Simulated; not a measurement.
# Sc4AlAs: one candidate of a structure search, part 2 of 3

The task: take a trial cell of Sc4AlAs to zero force and stress.

DFT PBE, scalar-relativistic, plane waves, PAW. Earlier steps stand in the parts before.

## (3) Coarse relaxation

File input.yaml:

```yaml
crystal:
  lattice:
    - [5.85980751, 0.0, 0.0]
    - [0.0, 5.85980751, 0.0]
    - [0.0, 0.0, 3.82074759]
  atoms:
    - { symbol: Sc, position: [0.79521218, 0.5, 0.0] }
    - { symbol: Sc, position: [0.20478782, 0.5, 0.0] }
    - { symbol: Sc, position: [0.5, 0.79521218, 0.0] }
    - { symbol: Sc, position: [0.5, 0.20478782, 0.0] }
    - { symbol: Al, position: [0.0, 0.0, 0.0] }
    - { symbol: As, position: [0.5, 0.5, 0.0] }
basis:
  ecutwfc: 420
kpoints:
  mp_grid: { grid: [4, 4, 4] }
hamiltonian:
  xc: pbe
scf:
  occupations: { method: gaussian, width: 0.1 }
  lower_state_search: "off"
output:
  forces: true
  stress: true
  eigenvalues: true
relax:
  adjacent_minimum: "off"
  f_tol: 0.04
  max_steps: 70
  cell: { stress_tol: 0.4 }
```

Command:

```sh
dft run input.yaml --threads 1 --pin off --max-ram 2560MiB --backend cpu --events-out ev --progress --plain --runs-dir out
```

The log of the run:

```text
Warning: RAYON_NUM_THREADS=1 ignored (pool sized by the plan → 1); use --threads N
Engine: dft, x86_64-unknown-linux-gnu
Pseudopotentials: kind: paw
Pseudopotential: Sc, paw, valence charge 11, recommended cutoff 420 eV (normal), Sc.paw
Pseudopotential: Al, paw, valence charge 3, recommended cutoff 420 eV (normal), Al.paw
Pseudopotential: As, paw, valence charge 15, recommended cutoff 420 eV (normal), As.paw
Functional definition: PBE
  parameter kappa = 0.804
  parameter beta = 0.06672455060314922
  exchange = pbe_x(kappa = kappa, mu = beta*pi^2/3)
  correlation = pbe_c(beta = beta)
Crystal: 6 atoms, lattice volume = 131.194 Å³
Basis set: ecut = 420 eV, 2601 PW (Γ), exchange–correlation on 80×80×54 points (8 copies of the dense FFT grid, shifted against one another)
Bands: 38, of which v1, the nominal top of the filled ones, is band 31 counted from 1 (30 counted from 0)
Symmetry: 16 space group operations
Space group: P4/mmm (ITA 123), of the structure as read, at distance tolerance 5.1e-5 Å
k-points: 18 of 64
Non-local potential: Sc, projectors of the file, l = 0: 3, l = 1: 2, l = 2: 3, l = 3: 1
Non-local potential: Al, projectors of the file, l = 0: 2, l = 1: 2, l = 2: 1
Non-local potential: As, projectors of the file, l = 0: 2, l = 1: 2, l = 2: 3, l = 3: 1
PAW form: soft (Blöchl's): semilocal exchange-correlation on the pseudo side does not see the compensation charge
PAW one-centre angular grid: Sc, 590 points (default); XC on 64 Gauss nodes
PAW one-centre angular grid: Al, 110 points (default); XC on 64 Gauss nodes
PAW one-centre angular grid: As, 590 points (default); XC on 64 Gauss nodes
Initial density: superposition of atomic densities (neutral atoms: chi_scale 0, normalization atom), corrected by the library's trained network
Initial wavefunctions: pseudopotential atomic-orbital guess
Functional: x = pbe(κ = 0.804, μ = 0.2195149727645171), c = pbe(β = 0.06672455060314922)
SCF iter   1: F=—  HF=-13901.133574 eV  |F-HF|=—  |Δ(HF+E_count)|=         —  Δρ=2.51e-2  dr2=1.22e0  ethr=1.77e-3  ⟨swp⟩=6.9  Hψ=2959  notcnv=0
preconditioner: auto → Kerker (q_TF=auto, 2.408 Å⁻¹)  [metal: Δε(μ)=0.015 eV  Ē_g=4.091 eV  σ=0.100 eV  W_gap=0.08  n_scr=38 (ndim 8)  ℏωp=14.5 eV  f_vac=0.000  D(μ)=7.82/eV (n_scr^D=70)]
SCF iter   2: F=—  HF=-13900.929946 eV  |F-HF|=—  |Δ(HF+E_count)|=   2.04e-1  Δρ=1.23e-2  dr2=3.42e-1  ethr=1.77e-3  ⟨swp⟩=2.2  Hψ=1393  notcnv=0  defer=15
SCF iter   3: F=—  HF=-13900.874275 eV  |F-HF|=—  |Δ(HF+E_count)|=   5.57e-2  Δρ=3.64e-3  dr2=3.93e-2  ethr=5.51e-4  ⟨swp⟩=2.1  Hψ=1225  notcnv=0  defer=19
SCF iter   4: F=—  HF=-13900.865315 eV  |F-HF|=—  |Δ(HF+E_count)|=   8.96e-3  Δρ=1.37e-3  dr2=3.51e-3  ethr=6.34e-5  ⟨swp⟩=2.1  Hψ=1395  notcnv=0  defer=18
SCF iter   5: F=—  HF=-13900.865357 eV  |F-HF|=—  |Δ(HF+E_count)|=   4.23e-5  Δρ=4.15e-4  dr2=3.77e-4  ethr=5.65e-6  ⟨swp⟩=2.2  Hψ=1120  notcnv=0  defer=18
SCF iter   6: F=—  HF=-13900.865334 eV  |F-HF|=—  |Δ(HF+E_count)|=   2.31e-5  Δρ=1.19e-4  dr2=2.70e-5  ethr=6.09e-7  ⟨swp⟩=2.0  Hψ=1150  notcnv=0  defer=18
SCF iter   7: F=—  HF=-13900.865095 eV  |F-HF|=—  |Δ(HF+E_count)|=   2.39e-4  Δρ=2.40e-5  dr2=1.04e-6  ethr=4.35e-8  ⟨swp⟩=2.0  Hψ=1154  notcnv=0  defer=18
SCF iter   8: F=-13900.865095 eV  HF=-13900.865095 eV  |F-HF|=4.26e-9  |Δ(HF+E_count)|=   2.60e-7  Δρ=6.52e-6  dr2=7.33e-8  ethr=1.61e-10  ⟨swp⟩=9.8  Hψ=3339  notcnv=0
SCF 1 converged in 8 iterations: F = -13900.865095 eV  dr2 = 7.33e-8
relax step   1: F+E_penalty+E_count = -13900.86509522 eV  Δ(F+E_penalty+E_count) = +0.000e0 eV  max|allowed force component| = 3.080e1 eV/Å  Δτ_max = 0.0000 Å  P = +87.891 GPa  Ω = 131.194 Å³  (8 SCF iters, dr2 threshold 1.00e-7 eV, accepted)
Crystal: 6 atoms, lattice volume = 141.534 Å³
Basis set: ecut = 420 eV, 2769 PW (Γ), exchange–correlation on 80×80×54 points (8 copies of the dense FFT grid, shifted against one another)
Initial density: handed on by an earlier stage of this run
Initial wavefunctions: those handed on with the density
SCF iter   1: F=—  HF=-13924.309102 eV  |F-HF|=—  |Δ(HF+E_count)|=         —  Δρ=4.48e-2  dr2=9.01e0  ethr=3.10e-3  ⟨swp⟩=7.9  Hψ=3208  notcnv=0
preconditioner: auto → Kerker (q_TF=auto, 2.378 Å⁻¹)  [metal: Δε(μ)=0.043 eV  Ē_g=3.945 eV  σ=0.100 eV  W_gap=0.24  n_scr=38 (ndim 8)  ℏωp=14.0 eV  f_vac=0.000  D(μ)=6.05/eV (n_scr^D=46)]
SCF iter   2: F=—  HF=-13923.069638 eV  |F-HF|=—  |Δ(HF+E_count)|=    1.24e0  Δρ=2.52e-2  dr2=3.19e0  ethr=3.10e-3  ⟨swp⟩=2.8  Hψ=1457  notcnv=0  defer=23
SCF iter   3: F=—  HF=-13922.474263 eV  |F-HF|=—  |Δ(HF+E_count)|=   5.95e-1  Δρ=6.86e-3  dr2=2.77e-1  ethr=3.10e-3  ⟨swp⟩=2.6  Hψ=1290  notcnv=0  defer=23
SCF iter   4: F=—  HF=-13922.368947 eV  |F-HF|=—  |Δ(HF+E_count)|=   1.05e-1  Δρ=2.75e-3  dr2=2.11e-2  ethr=4.46e-4  ⟨swp⟩=3.0  Hψ=1439  notcnv=0  defer=20
SCF iter   5: F=—  HF=-13922.366297 eV  |F-HF|=—  |Δ(HF+E_count)|=   2.65e-3  Δρ=7.58e-4  dr2=2.46e-3  ethr=3.41e-5  ⟨swp⟩=2.1  Hψ=880  notcnv=0  defer=19
SCF iter   6: F=—  HF=-13922.365799 eV  |F-HF|=—  |Δ(HF+E_count)|=   4.98e-4  Δρ=3.23e-4  dr2=3.42e-4  ethr=3.97e-6  ⟨swp⟩=2.1  Hψ=873  notcnv=0  defer=19
SCF iter   7: F=—  HF=-13922.364932 eV  |F-HF|=—  |Δ(HF+E_count)|=   8.67e-4  Δρ=9.08e-5  dr2=1.74e-5  ethr=5.52e-7  ⟨swp⟩=2.1  Hψ=1152  notcnv=0  defer=20
SCF iter   8: F=—  HF=-13922.364934 eV  |F-HF|=—  |Δ(HF+E_count)|=   2.26e-6  Δρ=2.40e-5  dr2=1.16e-6  ethr=2.80e-8  ⟨swp⟩=2.1  Hψ=851  notcnv=0  defer=19
SCF iter   9: F=-13922.364934 eV  HF=-13922.364934 eV  |F-HF|=4.28e-8  |Δ(HF+E_count)|=   8.77e-8  Δρ=8.04e-6  dr2=1.25e-7  ethr=9.68e-10  ⟨swp⟩=10.7  Hψ=3228  notcnv=0
SCF 2 converged in 9 iterations: F = -13922.364934 eV  dr2 = 1.25e-7
relax step   2: F+E_penalty+E_count = -13922.36493421 eV  Δ(F+E_penalty+E_count) = -2.150e1 eV  max|allowed force component| = 8.696e0 eV/Å  Δτ_max = 0.1954 Å  P = +38.000 GPa  Ω = 141.534 Å³  energy of the carried Pulay correction = -4.519e-3 eV  (9 SCF iters, dr2 threshold 6.00e-7 eV, accepted)
Crystal: 6 atoms, lattice volume = 151.969 Å³
Basis set: ecut = 420 eV, 2985 PW (Γ), exchange–correlation on 80×80×54 points (8 copies of the dense FFT grid, shifted against one another)
iter 1 solved again at ethr=1.34e-3 eV; its pass at ethr=3.10e-3 eV (dr2=8.30e-1 eV) is discarded
SCF iter   1: F=—  HF=-13927.714280 eV  |F-HF|=—  |Δ(HF+E_count)|=         —  Δρ=1.44e-2  dr2=8.32e-1  ethr=1.34e-3  ⟨swp⟩=1.0  Hψ=4145  notcnv=0
preconditioner: auto → Kerker (q_TF=auto, 2.350 Å⁻¹)  [metal: Δε(μ)=0.004 eV  Ē_g=4.027 eV  σ=0.100 eV  W_gap=0.02  n_scr=38 (ndim 8)  ℏωp=13.5 eV  f_vac=0.000  D(μ)=6.25/eV (n_scr^D=46)]
SCF iter   2: F=—  HF=-13927.592090 eV  |F-HF|=—  |Δ(HF+E_count)|=   1.22e-1  Δρ=8.04e-3  dr2=3.04e-1  ethr=1.34e-3  ⟨swp⟩=2.0  Hψ=798  notcnv=0
SCF iter   3: F=—  HF=-13927.541378 eV  |F-HF|=—  |Δ(HF+E_count)|=   5.07e-2  Δρ=2.20e-3  dr2=1.70e-2  ethr=4.90e-4  ⟨swp⟩=2.1  Hψ=1386  notcnv=0  defer=15
SCF iter   4: F=—  HF=-13927.524775 eV  |F-HF|=—  |Δ(HF+E_count)|=   1.66e-2  Δρ=1.21e-3  dr2=2.31e-3  ethr=2.75e-5  ⟨swp⟩=2.0  Hψ=1169  notcnv=0  defer=15
SCF iter   5: F=—  HF=-13927.524416 eV  |F-HF|=—  |Δ(HF+E_count)|=   3.59e-4  Δρ=2.98e-4  dr2=4.20e-4  ethr=3.73e-6  ⟨swp⟩=2.0  Hψ=1154  notcnv=0  defer=15
SCF iter   6: F=—  HF=-13927.523381 eV  |F-HF|=—  |Δ(HF+E_count)|=   1.03e-3  Δρ=1.14e-4  dr2=4.05e-5  ethr=6.77e-7  ⟨swp⟩=2.0  Hψ=1159  notcnv=0  defer=15
SCF iter   7: F=—  HF=-13927.523379 eV  |F-HF|=—  |Δ(HF+E_count)|=   1.86e-6  Δρ=3.33e-5  dr2=3.15e-6  ethr=6.53e-8  ⟨swp⟩=2.0  Hψ=1009  notcnv=0  defer=15
SCF iter   8: F=-13927.523379 eV  HF=-13927.523379 eV  |F-HF|=1.23e-7  |Δ(HF+E_count)|=   1.76e-7  Δρ=1.06e-5  dr2=3.09e-7  ethr=9.68e-10  ⟨swp⟩=9.9  Hψ=3381  notcnv=0
SCF 3 converged in 8 iterations: F = -13927.523379 eV  dr2 = 3.09e-7
relax step   3: F+E_penalty+E_count = -13927.52337900 eV  Δ(F+E_penalty+E_count) = -5.158e0 eV  max|allowed force component| = 3.355e0 eV/Å  Δτ_max = 0.0448 Å  P = +20.243 GPa  Ω = 151.969 Å³  energy of the carried Pulay correction = -8.747e-3 eV  (8 SCF iters, dr2 threshold 6.00e-7 eV, accepted)
[... from here on, the SCF cycles and remarks between the steps are left out ...]
relax step   4: F+E_penalty+E_count = -13930.06135566 eV  Δ(F+E_penalty+E_count) = -2.538e0 eV  max|allowed force component| = 1.229e0 eV/Å  Δτ_max = 0.0182 Å  P = +9.631 GPa  Ω = 160.533 Å³  energy of the carried Pulay correction = -1.199e-2 eV  (8 SCF iters, dr2 threshold 6.00e-7 eV, accepted)
relax step   5: F+E_penalty+E_count = -13931.25409096 eV  Δ(F+E_penalty+E_count) = -1.193e0 eV  max|allowed force component| = 3.111e-1 eV/Å  Δτ_max = 0.0077 Å  P = +4.192 GPa  Ω = 163.070 Å³  energy of the carried Pulay correction = -1.292e-2 eV  (8 SCF iters, dr2 threshold 6.00e-7 eV, accepted)
relax step   6: F+E_penalty+E_count = -13931.79349229 eV  Δ(F+E_penalty+E_count) = -5.394e-1 eV  max|allowed force component| = 7.077e-2 eV/Å  Δτ_max = 0.0008 Å  P = +1.750 GPa  Ω = 161.612 Å³  energy of the carried Pulay correction = -1.239e-2 eV  (8 SCF iters, dr2 threshold 6.00e-7 eV, accepted)
relax step   7: F+E_penalty+E_count = -13932.18858382 eV  Δ(F+E_penalty+E_count) = -3.951e-1 eV  max|allowed force component| = 2.949e-1 eV/Å  Δτ_max = 0.0015 Å  P = +1.443 GPa  Ω = 157.334 Å³  energy of the carried Pulay correction = -1.080e-2 eV  (7 SCF iters, dr2 threshold 6.00e-7 eV, accepted)
relax step   8: F+E_penalty+E_count = -13932.34289295 eV  Δ(F+E_penalty+E_count) = -1.543e-1 eV  max|allowed force component| = 7.727e-1 eV/Å  Δτ_max = 0.0252 Å  P = +1.686 GPa  Ω = 155.494 Å³  energy of the carried Pulay correction = -1.011e-2 eV  (8 SCF iters, dr2 threshold 6.00e-7 eV, accepted)
relax step   9: F+E_penalty+E_count = -13932.39313458 eV  Δ(F+E_penalty+E_count) = -5.024e-2 eV  max|allowed force component| = 5.254e-1 eV/Å  Δτ_max = 0.0932 Å  P = -1.081 GPa  Ω = 167.538 Å³  energy of the carried Pulay correction = -1.451e-2 eV  (8 SCF iters, dr2 threshold 6.00e-7 eV, accepted)
relax step  10: F+E_penalty+E_count = -13932.47659209 eV  Δ(F+E_penalty+E_count) = -8.346e-2 eV  max|allowed force component| = 2.489e-2 eV/Å  Δτ_max = 0.0483 Å  P = -0.042 GPa  Ω = 164.054 Å³  energy of the carried Pulay correction = -1.327e-2 eV  (8 SCF iters, dr2 threshold 6.00e-7 eV, accepted)
relax step  11: F+E_penalty+E_count = -13932.49408763 eV  Δ(F+E_penalty+E_count) = -1.750e-2 eV  max|allowed force component| = 1.362e-2 eV/Å  Δτ_max = 0.0069 Å  P = +0.108 GPa  Ω = 163.058 Å³  energy of the carried Pulay correction = -1.291e-2 eV  (7 SCF iters, dr2 threshold 6.00e-7 eV, accepted)
relax step  12: F+E_penalty+E_count = -13932.89106854 eV  Δ(F+E_penalty+E_count) = -3.970e-1 eV  max|allowed force component| = 4.820e-3 eV/Å  Δτ_max = 0.0000 Å  P = +3.151 GPa  Ω = 163.058 Å³  stress off target by 4.50e0 GPa  SCF on the basis re-selected at this cell (its energy is not comparable with the rows above)  (8 SCF iters)
relax step  13: F+E_penalty+E_count = -13933.04840657 eV  Δ(F+E_penalty+E_count) = -1.573e-1 eV  max|allowed force component| = 3.038e-2 eV/Å  Δτ_max = 0.0194 Å  P = +1.361 GPa  Ω = 171.532 Å³  energy of the carried Pulay correction = -1.362e-3 eV  (7 SCF iters, dr2 threshold 6.00e-7 eV, accepted)
relax step  14: F+E_penalty+E_count = -13933.09188609 eV  Δ(F+E_penalty+E_count) = -4.348e-2 eV  max|allowed force component| = 1.954e-1 eV/Å  Δτ_max = 0.0391 Å  P = -0.113 GPa  Ω = 182.962 Å³  energy of the carried Pulay correction = -3.490e-3 eV  (7 SCF iters, dr2 threshold 6.00e-7 eV, accepted)
relax step  15: F+E_penalty+E_count = -13933.10138173 eV  Δ(F+E_penalty+E_count) = -9.496e-3 eV  max|allowed force component| = 3.279e-2 eV/Å  Δτ_max = 0.0173 Å  P = -0.128 GPa  Ω = 180.857 Å³  energy of the carried Pulay correction = -3.074e-3 eV  (7 SCF iters, dr2 threshold 6.00e-7 eV, accepted)
iter 1 solved again at ethr=2.43e-6 eV; its pass at ethr=3.10e-3 eV (dr2=1.51e-3 eV) is discarded
SCF iter   1: F=—  HF=-13933.104083 eV  |F-HF|=—  |Δ(HF+E_count)|=         —  Δρ=1.23e-4  dr2=4.43e-6  ethr=2.43e-6  ⟨swp⟩=3.3  Hψ=4372  notcnv=0
eigensolver tolerance schedule: the retry pair's looser diagonalisation over-reported the residual by 338.78 of it (diagonalisation noise at 0.36 of the residual, at the tolerance the schedule requests for it); recorded, not acted on — ethr = c·dr2/N_el stays at c = 1.0e-1
preconditioner: auto → Kerker (q_TF=auto, 2.282 Å⁻¹)  [metal: Δε(μ)=0.014 eV  Ē_g=3.619 eV  σ=0.100 eV  W_gap=0.08  n_scr=26 (ndim 8)  ℏωp=12.3 eV  f_vac=0.000  D(μ)=8.66/eV (n_scr^D=86)]
SCF iter   2: F=—  HF=-13933.104029 eV  |F-HF|=—  |Δ(HF+E_count)|=   5.41e-5  Δρ=6.67e-5  dr2=1.24e-6  ethr=7.15e-9  ⟨swp⟩=2.3  Hψ=1256  notcnv=0
SCF iter   3: F=—  HF=-13933.104035 eV  |F-HF|=—  |Δ(HF+E_count)|=   5.42e-6  Δρ=9.55e-6  dr2=5.54e-8  ethr=1.99e-9  ⟨swp⟩=2.7  Hψ=1236  notcnv=0
SCF iter   4: F=—  HF=-13933.104035 eV  |F-HF|=—  |Δ(HF+E_count)|=   7.61e-8  Δρ=1.53e-6  dr2=1.16e-8  ethr=8.94e-11  ⟨swp⟩=2.0  Hψ=1178  notcnv=0
SCF iter   5: F=—  HF=-13933.104035 eV  |F-HF|=—  |Δ(HF+E_count)|=  4.77e-10  Δρ=9.05e-7  dr2=5.44e-9  ethr=1.87e-11  ⟨swp⟩=2.0  Hψ=1057  notcnv=0
SCF iter   6: F=-13933.104035 eV  HF=-13933.104035 eV  |F-HF|=1.06e-10  |Δ(HF+E_count)|=  1.31e-10  Δρ=2.29e-7  dr2=2.25e-10  ethr=6.19e-12  ⟨swp⟩=4.8  Hψ=2118  notcnv=0
SCF 16 converged in 6 iterations: F = -13933.104035 eV  dr2 = 2.25e-10
relax step  16: F+E_penalty+E_count = -13933.10403484 eV  Δ(F+E_penalty+E_count) = -2.653e-3 eV  max|allowed force component| = 3.299e-2 eV/Å  Δτ_max = 0.0000 Å  P = -0.136 GPa  Ω = 180.857 Å³  stress off target by 1.44e-1 GPa  SCF on the basis re-selected at this cell (its energy is not comparable with the rows above)  (6 SCF iters)
basis re-selected at this cell: Δ(F+E_penalty+E_count) = -2.653e-3 eV, ΔP = -0.008 GPa vs the last step (what re-selecting the basis moved, of the pressure what is left beyond the Pulay correction that the steps carried, after the strain that the cell walked since its last selection, with what the two solves' SCF thresholds leave and, on support functions, any second-order correction that the steps lacked; it is no measure of the basis error at this ecutwfc). This SCF's stress stands 1.44e-1 GPa from its target on what of the cell is left free (relax.cell.stress_tol is 4.00e-1 GPa) and its largest allowed force component is 3.30e-2 eV/Å (relax.f_tol is 4.00e-2 eV/Å): within both
SCF converged after 6 iterations
Free energy (F): -13933.104035 eV
Harris-Foulkes:  -13933.104035 eV  (|F-HF|=1.06e-10)
Internal energy: -13933.060733 eV  (E = F + TS)
E sigma→0 (E₀):  -13933.082384 eV
Entropy (-TS):   -0.043302 eV (-7.217 meV/atom)
Fermi energy:    6.257619 eV
--- Per-component energies (eV) ---
  E_band       = -1104.320616
  E_kinetic    = 1165.326762
  E_local      = -8689.079873  (includes V_loc(G=0)·N_el)
  E_nonlocal   = -320.948967
  E_hartree    = 3798.801203
  E_xc         = -531.548166
  E_vxc        = -618.507834  (∫ρ·V_xc dr)
  E_paw        = -6126.145015  (= ΣΔE_a)
  E_vpaw       = -238.714001  (= ΣTr[D̂ρ^β])
  E_aug_tail   = 0.000046  (compensation charges beyond the density's cutoff)
  E_ewald      = -3229.466722
  E_smearing   = -0.043302  (= −TS)
  E_closure    = -0.000000  (closes the sum)
  Σ components = -13933.104035   (vs F -13933.104035, Δ=0.00e0)
--- Forces (eV/Å), atoms counted from 1 ---
  atom   1  Sc    -0.03298744    -0.00000000     0.00000000
  atom   2  Sc     0.03298744     0.00000000     0.00000000
  atom   3  Sc     0.00000000    -0.03298744     0.00000000
  atom   4  Sc     0.00000000     0.03298744     0.00000000
  atom   5  Al     0.00000000    -0.00000000     0.00000000
  atom   6  As    -0.00000000     0.00000000     0.00000000
  max |Σ_I F_I| component: 2.08e-17 eV/Å
--- Stress (GPa, compression-positive) ---
       -0.143817       0.000000       0.000000
        0.000000      -0.143817       0.000000
        0.000000       0.000000      -0.119677
  P = ⅓ Tr σ = -0.1358 GPa (-1.358 kbar)
--- Band table (eV; the first three rows and the last of 18) ---
  k-point 0: bands = ["-43.5757", "-43.5681", "-43.5197", "-43.5197", "-29.2916", "-29.2141", "-29.2141", "-29.1525", "-29.1108", "-22.4527", "-22.3623", "-22.2787", "-22.2787", "-22.2558", "-22.2055", "-22.0314", "-22.0314", "-21.8756", "-21.8694", "-21.8366", "-21.8366", "-5.7544", "0.9095", "2.0685", "2.0685", "3.9285", "3.9991", "4.8842", "4.8842", "5.8706", "5.8732", "5.8732", "6.2617", "6.2663", "6.5174", "6.9453", "6.9453", "7.6242"]
  k-point 1: bands = ["-43.5407", "-43.5334", "-43.4857", "-43.4857", "-29.2702", "-29.2208", "-29.2208", "-29.1518", "-29.1102", "-22.4122", "-22.3273", "-22.2468", "-22.2468", "-22.2245", "-22.1768", "-22.1595", "-22.1495", "-22.1090", "-22.1090", "-22.0026", "-22.0026", "-4.9169", "1.9727", "2.8519", "2.8519", "4.1385", "4.9988", "5.1161", "5.5611", "5.5611", "6.1466", "6.9480", "6.9649", "7.0883", "7.0883", "7.4074", "7.4074", "7.4560"]
  k-point 2: bands = ["-43.5055", "-43.4984", "-43.4515", "-43.4515", "-29.2487", "-29.2274", "-29.2274", "-29.1510", "-29.1095", "-22.4331", "-22.4202", "-22.3717", "-22.3717", "-22.3714", "-22.2916", "-22.2147", "-22.2147", "-22.1929", "-22.1479", "-21.9742", "-21.9742", "-3.5501", "1.2278", "4.0972", "4.0972", "4.7716", "5.1941", "5.4960", "5.7002", "5.7002", "6.1964", "6.2327", "6.8102", "7.0917", "7.0917", "7.4482", "7.5085", "7.5531"]
  k-point 17: bands = ["-43.5016", "-43.5016", "-43.4553", "-43.4482", "-29.2486", "-29.2274", "-29.2274", "-29.1508", "-29.1095", "-22.4259", "-22.4259", "-22.3790", "-22.3659", "-22.3383", "-22.3383", "-22.2345", "-22.1898", "-22.1682", "-22.1682", "-22.0145", "-21.9303", "-3.4929", "1.2685", "3.6724", "3.6724", "4.9523", "5.0707", "5.1682", "5.1682", "6.3340", "6.3638", "6.3638", "6.7778", "6.7953", "7.3524", "7.3524", "7.6783", "7.7596"]
--- Relaxed structure (14 steps of the walk, 14 accepted, 2 SCFs on fresh bases) ---
  F+E_penalty+E_count = -13933.10403484 eV   max|allowed force component| = 3.299e-2 eV/Å   (the final SCF, on the basis selected at the relaxed cell)
  cell:  # Å, volume = 180.8566 Å³
    - [7.857443928036838, -4.2199349265425847e-33, 0.0]
    - [-1.576923051497492e-32, 7.8574439280368376, 0.0]
    - [0.0, 0.0, 2.9293542263272454]
  atoms:
    - { symbol: Sc, position: [0.8200518683624661, 0.5, 0.0] }
    - { symbol: Sc, position: [0.17994813163753376, 0.5, 0.0] }
    - { symbol: Sc, position: [0.5, 0.8200518683624661, 0.0] }
    - { symbol: Sc, position: [0.5, 0.17994813163753376, 0.0] }
    - { symbol: Al, position: [2.084598249315198e-18, 7.462615034530718e-19, 0.0] }
    - { symbol: As, position: [0.5, 0.5, 0.0] }
```

Run time: 3.8 min. Hardware: 1 thread of AMD EPYC (Zen 3), shared host; peak memory 0.5 GiB.

The steps of the relaxation:

| step | energy from step 1 (eV/cell) | largest force component (eV/Å) | pressure (GPa) | volume (Å³) |
| --- | --- | --- | --- | --- |
| 1 | 0.0000 | 30.7959 | 87.89 | 131.19 |
| 2 | -21.4998 | 8.6960 | 38.00 | 141.53 |
| 3 | -26.6583 | 3.3552 | 20.24 | 151.97 |
| 4 | -29.1963 | 1.2289 | 9.63 | 160.53 |
| 5 | -30.3890 | 0.3111 | 4.19 | 163.07 |
| 6 | -30.9284 | 0.0708 | 1.75 | 161.61 |
| 7 | -31.3235 | 0.2949 | 1.44 | 157.33 |
| 8 | -31.4778 | 0.7727 | 1.69 | 155.49 |
| 9 | -31.5280 | 0.5254 | -1.08 | 167.54 |
| 10 | -31.6115 | 0.0249 | -0.04 | 164.05 |
| 11 | -31.6290 | 0.0136 | 0.11 | 163.06 |
| 12 | -32.0260 | 0.0048 | 3.15 | 163.06 |
| 13 | -32.1833 | 0.0304 | 1.36 | 171.53 |
| 14 | -32.2268 | 0.1954 | -0.11 | 182.96 |
| 15 | -32.2363 | 0.0328 | -0.13 | 180.86 |
| 16 | -32.2389 | 0.0330 | -0.14 | 180.86 |

Step 1 is the start. Steps 12, 16 each repeat the geometry before them on a plane-wave basis chosen anew, so the energy can jump there without any move.

|  | before | after | change |
| --- | --- | --- | --- |
| a (Å) | 5.860 | 7.857 | +34.1 % |
| b (Å) | 5.860 | 7.857 | +34.1 % |
| c (Å) | 3.821 | 2.929 | -23.3 % |
| volume (Å³/atom) | 21.87 | 30.14 | +37.9 % |
| shortest distance (Å) | 1.730 | 2.515 | +45.4 % |
| space group (0.01 Å) | P4/mmm | P4/mmm | same |

Forces and stress were held to the start's 16 operations: a distortion of lower symmetry was not tested.

(Continued in part 3 of 3.)
